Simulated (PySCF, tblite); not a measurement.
# C₇H₁₂GeO: geometry, infrared bands and NMR shifts

Aim: predict the infrared bands and NMR shifts of C₇H₁₂GeO (`CCCc1cco[c]1[GeH3]`).

The runs use tblite 0.8.0 and PySCF 2.14.0, with density-fitted response routines of our own; the level of theory stands in each step. All values are computed, except where a source is named. Atoms count from 0, in the outputs and in this text.

## (1) Starting geometry

21 atoms, charge 0, multiplicity 1; geometry from: force field or distance geometry start.

Bonds of the start (Å): C0–C1 1.52, C1–C2 1.51, C2–C3 1.45, C3–C4 1.40, C4–C5 1.37, C5–O6 1.31, O6–C7 1.30, C7–Ge8 1.93, C7–C3 1.40, C0–H9 1.14, C0–H10 1.10, C0–H11 1.12, C1–H12 1.11, C1–H13 1.11, C2–H14 1.10, C2–H15 1.12, C4–H16 1.07, C5–H17 1.10, Ge8–H18 1.53, Ge8–H19 1.56, Ge8–H20 1.55.

## (2) Relaxing the molecule with GFN2-xTB

What the job is given:

```
{"job": {"kind": "relax", "xc": "GFN2-xTB", "basis": "xTB"}, "charge": 0, "multiplicity": 1}
C     -2.609700    -0.244600    -0.013300
C     -1.788400     0.867300    -0.651700
C     -0.348100     0.448400    -0.857100
C      0.380600     0.079800     0.344900
C     -0.023000     0.028300     1.680500
C      1.051600    -0.395300     2.412800
O      2.042500    -0.589500     1.581400
C      1.717300    -0.329800     0.345900
Ge     2.825500    -0.481500    -1.221400
H     -3.479000    -0.510400    -0.694700
H     -3.090100     0.121600     0.909500
H     -2.016400    -1.182400     0.158100
H     -1.932700     1.793300    -0.063200
H     -2.217500     1.023900    -1.659500
H     -0.301500    -0.304900    -1.656200
H      0.156600     1.374900    -1.247400
H     -0.987800     0.280700     2.069300
H      1.125300    -0.557700     3.495900
H      3.380400    -1.900900    -1.395200
H      4.056500     0.465000    -1.076900
H      2.049000     0.030800    -2.462200
```

Started as:

```sh
$ OMP_NUM_THREADS=1 python probes_run.py task.json out
```

The driver reads the jobs from task.json and runs them one after another.

The log of the run:

```text
step      E/eV     max force
  0    -736.30832    3.658
  1    -736.62276    1.046
  2    -736.69187    0.606
  3    -736.73826    0.482
  4    -736.76110    0.401
  5    -736.78148    0.311
  6    -736.79192    0.239
  7    -736.79864    0.188
  8    -736.80472    0.204
  9    -736.81033    0.197
 10    -736.81454    0.142
 11    -736.81813    0.135
 12    -736.82187    0.154
 13    -736.82578    0.141
 14    -736.82959    0.168
 15    -736.83367    0.169
 16    -736.83884    0.196
 17    -736.84510    0.223
 18    -736.85095    0.165
 19    -736.85522    0.146
 20    -736.85846    0.132
 21    -736.86153    0.153
 22    -736.86459    0.132
 23    -736.86730    0.119
 24    -736.86963    0.105
 25    -736.87183    0.113
 26    -736.87392    0.110
 27    -736.87579    0.116
 28    -736.87754    0.117
 29    -736.87947    0.102
 30    -736.88155    0.119
 31    -736.88338    0.087
 32    -736.88478    0.088
 33    -736.88606    0.095
 34    -736.88743    0.099
 35    -736.88881    0.085
 36    -736.89005    0.073
 37    -736.89119    0.074
 38    -736.89231    0.092
 39    -736.89339    0.090
 40    -736.89432    0.054
 41    -736.89506    0.058
 42    -736.89564    0.058
 43    -736.89613    0.059
 44    -736.89656    0.050
 45    -736.89701    0.053
 46    -736.89761    0.057
 47    -736.89847    0.076
 48    -736.89953    0.090
 49    -736.90061    0.083
 50    -736.90176    0.088
 51    -736.90321    0.086
 52    -736.90532    0.117
 53    -736.90824    0.141
 54    -736.91177    0.150
 55    -736.91591    0.158
 56    -736.91982    0.221
 57    -736.90118    0.802
 58    -736.92659    0.154
 59    -736.93005    0.157
 60    -736.93690    0.223
 61    -736.94007    0.186
 62    -736.94399    0.171
 63    -736.94727    0.163
 64    -736.95139    0.095
 65    -736.95405    0.110
 66    -736.95633    0.125
 67    -736.95829    0.137
 68    -736.96120    0.138
 69    -736.96420    0.139
 70    -736.96688    0.123
 71    -736.96934    0.119
 72    -736.97152    0.115
 73    -736.97277    0.109
 74    -736.97450    0.092
 75    -736.97630    0.080
 76    -736.97826    0.077
 77    -736.97948    0.094
 78    -736.98071    0.074
 79    -736.98172    0.083
 80    -736.98254    0.064
 81    -736.98306    0.040
 82    -736.98350    0.043
 83    -736.98402    0.058
 84    -736.98464    0.076
 85    -736.98532    0.083
 86    -736.98589    0.044
 87    -736.98624    0.032
 88    -736.98643    0.033
 89    -736.98658    0.035
 90    -736.98677    0.030
 91    -736.98693    0.024
 92    -736.98709    0.026
 93    -736.98724    0.033
 94    -736.98740    0.038
 95    -736.98758    0.029
 96    -736.98778    0.029
 97    -736.98796    0.029
 98    -736.98812    0.034
 99    -736.98828    0.041
100    -736.98849    0.043
101    -736.98871    0.035
102    -736.98890    0.036
103    -736.98905    0.037
104    -736.98921    0.042
105    -736.98947    0.049
106    -736.98995    0.058
107    -736.99076    0.062
108    -736.99192    0.081
109    -736.99343    0.101
110    -736.99551    0.099
111    -736.99824    0.113
112    -737.00145    0.111
113    -737.00498    0.110
114    -736.99014    0.463
115    -737.00917    0.118
116    -737.01090    0.091
117    -737.01361    0.095
118    -737.01502    0.115
119    -737.01710    0.118
120    -737.01852    0.092
121    -737.02016    0.077
122    -737.02110    0.074
123    -737.02210    0.077
124    -737.02314    0.093
125    -737.02431    0.085
126    -737.02546    0.090
127    -737.02694    0.105
128    -737.02873    0.094
129    -737.03046    0.090
130    -737.03237    0.090
131    -737.03455    0.093
132    -737.03756    0.104
133    -737.04022    0.134
134    -737.04251    0.136
135    -737.04474    0.107
136    -737.04680    0.143
137    -737.04700    0.148
138    -737.05030    0.094
139    -737.05157    0.083
140    -737.05319    0.097
141    -737.05449    0.079
142    -737.05571    0.079
143    -737.05678    0.078
144    -737.05774    0.047
145    -737.05848    0.058
146    -737.05904    0.063
147    -737.05972    0.063
148    -737.06046    0.054
149    -737.06126    0.061
150    -737.06212    0.060
151    -737.06322    0.073
152    -737.06405    0.100
153    -737.06554    0.096
154    -737.06653    0.065
155    -737.06751    0.074
156    -737.06841    0.074
157    -737.06967    0.075
158    -737.07210    0.094
159    -737.07431    0.093
160    -737.07612    0.135
161    -737.07791    0.084
162    -737.07939    0.067
163    -737.08066    0.070
164    -737.08187    0.088
165    -737.08310    0.103
166    -737.08438    0.086
167    -737.08592    0.072
168    -737.08684    0.074
169    -737.08792    0.073
170    -737.08895    0.087
171    -737.09019    0.100
172    -737.09143    0.081
173    -737.09256    0.082
174    -737.09351    0.056
175    -737.09428    0.064
176    -737.09516    0.076
177    -737.09588    0.076
178    -737.09665    0.064
179    -737.09732    0.067
180    -737.09799    0.055
181    -737.09853    0.062
182    -737.09904    0.046
183    -737.09941    0.051
184    -737.09975    0.047
185    -737.10003    0.044
186    -737.10057    0.045
187    -737.10117    0.045
188    -737.10187    0.049
189    -737.10243    0.059
190    -737.10268    0.073
191    -737.10253    0.113
192    -737.10333    0.058
193    -737.10359    0.036
194    -737.10390    0.026
195    -737.10434    0.033
196    -737.10452    0.028
197    -737.10472    0.026
198    -737.10490    0.033
199    -737.10508    0.031
200    -737.10529    0.024
201    -737.10539    0.018
202    -737.10546    0.016
203    -737.10549    0.011
204    -737.10551    0.009
```

Hardware: 1 thread of Arm Neoverse N1, shared host.

Step by step: (not every step is listed)

```
step  energy from step 0 (eV)  largest force (eV/Å)
   0                   0.0000                3.6577
   1                  -0.3144                1.0456
   2                  -0.3836                0.6064
   3                  -0.4299                0.4815
   4                  -0.4528                0.4014
   5                  -0.4732                0.3106
   6                  -0.4836                0.2386
   7                  -0.4903                0.1884
   8                  -0.4964                0.2039
  27                  -0.5675                0.1159
  46                  -0.5893                0.0571
  65                  -0.6457                0.1104
  84                  -0.6763                0.0761
 103                  -0.6807                0.0365
 122                  -0.7128                0.0741
 141                  -0.7462                0.0792
 160                  -0.7678                0.1354
 179                  -0.7890                0.0666
 198                  -0.7966                0.0334
 199                  -0.7968                0.0314
 200                  -0.7970                0.0242
 201                  -0.7971                0.0181
 202                  -0.7971                0.0160
 203                  -0.7972                0.0108
 204                  -0.7972                0.0088
```

Distances of close pairs at the start and the end, largest changes first:

```
   bond  before (Å)  after (Å)  change (Å)
Ge8–H19       1.560      1.494      -0.065
Ge8–H20       1.551      1.490      -0.061
  O6–C7       1.304      1.358      +0.055
  C0–H9       1.136      1.088      -0.048
Ge8–H18       1.534      1.490      -0.044
  C2–C3       1.453      1.490      +0.037
 C0–H11       1.123      1.088      -0.034
 C2–H15       1.125      1.093      -0.032
```

The final coordinates are the input of the step that follows.

## (3) Harmonic vibrations with GFN2-xTB

What the job is given:

```
{"job": {"kind": "ir", "xc": "GFN2-xTB", "basis": "xTB"}, "charge": 0, "multiplicity": 1}
C     -1.928048    -0.743517    -0.907914
C     -1.923032     0.697275    -0.416641
C     -0.511527     1.297225    -0.417951
C      0.367988     0.633803     0.584989
C      0.325951     0.794789     1.994405
C      1.286426    -0.023675     2.499854
O      1.914883    -0.678313     1.515374
C      1.356332    -0.282343     0.342232
Ge     2.125981    -1.117891    -1.213999
H     -1.564104    -0.796687    -1.932319
H     -2.934137    -1.155357    -0.877278
H     -1.283506    -1.361115    -0.285233
H     -2.327901     0.739856     0.596832
H     -2.564999     1.302675    -1.060130
H     -0.068616     1.180308    -1.411081
H     -0.576444     2.364266    -0.191343
H     -0.329965     1.436632     2.547482
H      1.604136    -0.220199     3.505663
H      2.378536    -2.554267    -0.910177
H      3.428190    -0.479955    -1.574649
H      1.214937    -1.016567    -2.388589
```

The log of the run:

```text
mode    cm-1     km/mol
  1     -55.0      0.02
  2      40.7      0.03
  3      79.2      0.05
  4     126.0      0.13
  5     139.5      0.48
  6     151.5      0.55
  7     235.1      0.51
  8     267.5      3.05
  9     321.8      3.77
 10     390.5     14.19
 11     434.6      3.07
 12     520.0     91.03
 13     539.7     98.48
 14     607.4      4.32
 15     632.2     13.04
 16     674.9      0.99
 17     774.4     38.98
 18     777.0    377.71
 19     825.6     20.50
 20     834.4      7.43
 21     845.5    114.20
 22     860.8     97.36
 23     868.5      1.24
 24     898.6      1.73
 25     930.5      3.53
 26    1019.6      0.68
 27    1053.1      1.09
 28    1081.7      2.75
 29    1093.6     42.27
 30    1105.6     19.49
 31    1121.4      3.81
 32    1182.9     25.27
 33    1207.9      2.35
 34    1237.6     28.02
 35    1254.3      0.45
 36    1323.4      0.78
 37    1341.4      2.57
 38    1391.7      5.25
 39    1413.0      2.43
 40    1464.0      1.47
 41    1482.3      6.02
 42    1491.1      2.13
 43    1499.0      3.56
 44    1499.1      3.60
 45    1590.6     17.65
 46    2014.1    170.69
 47    2083.4    423.94
 48    2109.5    412.57
 49    2954.4     25.38
 50    2966.0     20.08
 51    2973.0     61.83
 52    2984.3     43.51
 53    3022.2     52.80
 54    3026.8     50.78
 55    3036.8     36.10
 56    3155.5      7.87
 57    3175.6     25.90
```

The strongest bands and the atoms that carry them (share of the mass-weighted mode):

```
cm⁻¹  km/mol                         atoms
 520    91.0            H18 34 %, H19 33 %
 540    98.5  H20 39 %, H19 19 %, H18 19 %
 777   377.7  H20 33 %, H18 31 %, H19 24 %
 846   114.2  H20 51 %, H18 28 %, H19 20 %
 861    97.4  H19 48 %, H18 35 %, H20 15 %
2014   170.7  H19 55 %, H20 24 %, H18 21 %
2083   423.9  H19 44 %, H18 30 %, H20 25 %
2110   412.6            H20 50 %, H18 48 %
```

## (4) Shielding tensors: PBE0/pcSseg-1

The job, as its differences from that of step 3:

```diff
@@ -1,2 +1,2 @@
-{"job": {"kind": "ir", "xc": "GFN2-xTB", "basis": "xTB"}, "charge": 0, "multiplicity": 1}
+{"job": {"kind": "nmr", "xc": "PBE0", "basis": "pcSseg-1"}, "charge": 0, "multiplicity": 1}
 C     -1.928048    -0.743517    -0.907914
```

Level: GIAO PBE0/pcSseg-1 NMR shielding, non-relativistic, gas phase.

The log of the run:

```text
coarse grid: 78520 points
cycle   1  E = -2425.1362317407  dE =  7.292e-01  |g| = 9.637e-01  |ddm| = 4.371e+00
cycle   2  E = -2425.1022274117  dE =  3.400e-02  |g| = 1.011e+00  |ddm| = 1.197e+00
cycle   3  E = -2425.2273069467  dE = -1.251e-01  |g| = 1.244e-01  |ddm| = 7.156e-01
cycle   4  E = -2425.2296068080  dE = -2.300e-03  |g| = 5.713e-02  |ddm| = 1.118e-01
cycle   5  E = -2425.2301156557  dE = -5.088e-04  |g| = 8.911e-03  |ddm| = 3.975e-02
cycle   6  E = -2425.2301240270  dE = -8.371e-06  |g| = 5.853e-03  |ddm| = 1.372e-02
cycle   7  E = -2425.2301321453  dE = -8.118e-06  |g| = 7.876e-04  |ddm| = 5.825e-03
final grid: 167168 points
cycle   8  E = -2425.2301766695  dE =  1.470e-07  |g| = 1.245e-03  |ddm| = 3.153e-03
cycle   9  E = -2425.2301757029  dE =  9.666e-07  |g| = 2.358e-03  |ddm| = 3.348e-03
cycle  10  E = -2425.2301770409  dE = -1.338e-06  |g| = 2.245e-04  |ddm| = 2.250e-03
cycle  11  E = -2425.2301770503  dE = -9.444e-09  |g| = 2.523e-05  |ddm| = 1.694e-04
cycle  12  E = -2425.2301770505  dE = -1.237e-10  |g| = 7.432e-06  |ddm| = 2.773e-05
converged SCF energy = -2425.2301770505

GIAO shielding tensors (ppm)
atom      isotropic    diamagn.    paramagn.     s11        s22        s33       span
  0 C      172.902     248.807     -75.905    159.135    174.806    184.764     25.629
  1 C      159.099     248.427     -89.328    149.293    157.522    170.481     21.187
  2 C      156.039     245.167     -89.128    144.931    154.745    168.441     23.510
  3 C       44.233     260.378    -216.145    -44.287     30.027    146.960    191.247
  4 C       69.867     251.694    -181.827    -15.947     69.332    156.217    172.164
  5 C       33.225     254.140    -220.915    -44.834     38.006    106.504    151.337
  6 O       18.138     402.716    -384.578   -111.160    -73.714    239.287    350.447
  7 C       36.404     262.734    -226.330    -29.148     42.751     95.609    124.756
  8 Ge    1603.917    2755.079   -1151.163   1564.414   1572.712   1674.624    110.210
  9 H       31.072      31.229      -0.157     26.791     29.697     36.727      9.936
 10 H       30.747      28.947       1.800     25.661     27.825     38.754     13.093
 11 H       30.721      32.564      -1.842     25.886     31.700     34.578      8.692
 12 H       30.337      31.876      -1.539     25.365     29.351     36.296     10.932
 13 H       29.975      30.101      -0.125     25.073     27.835     37.018     11.945
 14 H       29.368      32.556      -3.189     24.720     29.962     33.421      8.701
 15 H       28.765      30.597      -1.832     24.100     27.003     35.192     11.092
 16 H       25.158      33.157      -7.999     22.868     24.878     27.727      4.859
 17 H       23.915      30.209      -6.294     21.075     24.785     25.885      4.810
 18 H       27.670      28.758      -1.088     20.927     22.603     39.481     18.553
 19 H       27.634      28.459      -0.825     21.056     21.893     39.953     18.897
 20 H       27.643      29.754      -2.111     19.823     24.966     38.140     18.317
```

Wall time 1.7 min (1 thread of Arm Neoverse N1, shared host); peak memory 1.1 GiB.

Shifts follow as δ = σ(reference) − σ, with reference shieldings (ppm) from runs at the same level and on the same kind of geometry: 1H TMS 31.72, 13C TMS 186.9, 17O H2O 336.1, 73Ge GeMe4 1331. The references are single molecules in the gas phase, so shifts against H2O, NH3, PH3, H3PO4 or CFCl3 are not on the usual liquid scales and can be off by tens of ppm. Atoms listed in one row are averaged.

```
        atoms                                          environment  σ (ppm)  δ (ppm)
           C5                  aromatic CH next to the ring oxygen     33.2    153.7
           C7  substituted aromatic carbon next to the ring oxygen     36.4    150.5
           C3                          substituted aromatic carbon     44.2    142.7
           C4                                          aromatic CH     69.9    117.1
           C2                          sp3 CH2 on an aromatic ring    156.0     30.9
           C1                                              sp3 CH2    159.1     27.8
           C0                                        methyl carbon    172.9     14.0
          H17   hydrogen on an aromatic CH next to the ring oxygen    23.92     7.80
          H16                           hydrogen on an aromatic CH    25.16     6.56
H18, H19, H20                  hydrogen on a germanium bonded to C    27.65     4.07
     H14, H15           hydrogen on an sp3 CH2 on an aromatic ring    29.07     2.65
     H12, H13                               hydrogen on an sp3 CH2    30.16     1.56
 H9, H10, H11                          hydrogen on a methyl carbon    30.85     0.87
           O6                                 aromatic ring oxygen     18.1    317.9
          Ge8                           germanium bonded to C, 3 H     1604     -273
```

The run also stored atomic charges by several schemes (e):

```
atoms  Mulliken    IAO  Hirshfeld  ESP fit
   C0     -0.28  -0.42      -0.12    -0.40
   C1     -0.27  -0.24      -0.06     0.34
   C2     -0.08  -0.26      -0.07    -0.38
   C3     -0.29  -0.04      -0.02     0.17
   C4     -0.13  -0.24      -0.09    -0.38
   C5      0.18   0.01       0.01    -0.06
   O6     -0.38  -0.23      -0.07    -0.13
   C7     -0.07  -0.11      -0.05    -0.03
  Ge8      0.36   0.50       0.30     0.14
```

Mayer bond orders: C0–C1 1.05, C1–C2 1.04, C2–C3 1.05, C3–C4 1.27, C4–C5 1.58, C5–O6 1.10, O6–C7 0.98, C7–Ge8 0.84, C7–C3 1.55.

Ring of atoms C3, C4, C5, O6, C7: NICS(0) -11.1, NICS(1) -10.2, NICS(1)zz -25.6 ppm (means of both faces).

## (5) Results

| quantity | value |
| --- | --- |
| strongest single infrared mode (GFN2-xTB) | 2083 cm⁻¹, 424 km/mol |
| zero-point energy (GFN2-xTB) | 103.1 kcal/mol |
| 13C shifts against TMS (PBE0/pcSseg-1) | 153.7, 150.5, 142.7, 117.1, 30.9, 27.8, 14.0 ppm |
| 1H shifts against TMS (PBE0/pcSseg-1, means over atoms taken as alike) | 7.80, 6.56, 4.07, 2.65, 1.56, 0.87 ppm |
| 17O shifts against H2O (PBE0/pcSseg-1) | 317.9 ppm |
| 73Ge shifts against GeMe4 (PBE0/pcSseg-1) | -273 ppm |

What this shows: Over 204 steps the energy fell by 0.797 eV; of the close pairs, Ge8–H19 changed most, 1.560 to 1.494 Å. The lowest mode is imaginary (55i cm⁻¹), so the xTB geometry is not a minimum. The strongest single mode, at 2083 cm⁻¹, is spread over several atoms, H19, H18, H20 among them. Unscaled tight-binding wavenumbers are off by several per cent, some by more. Its intensities can rank the bands wrongly. At PBE0/pcSseg-1: The widest tensor belongs to O6: span 350 ppm, with a paramagnetic part of -385 ppm. NICS(1)zz of -26 ppm above the planar ring from C3 marks a diatropic (aromatic) ring current. Spin-orbit coupling is left out, which matters for shieldings and couplings at and beside the heavy atoms.
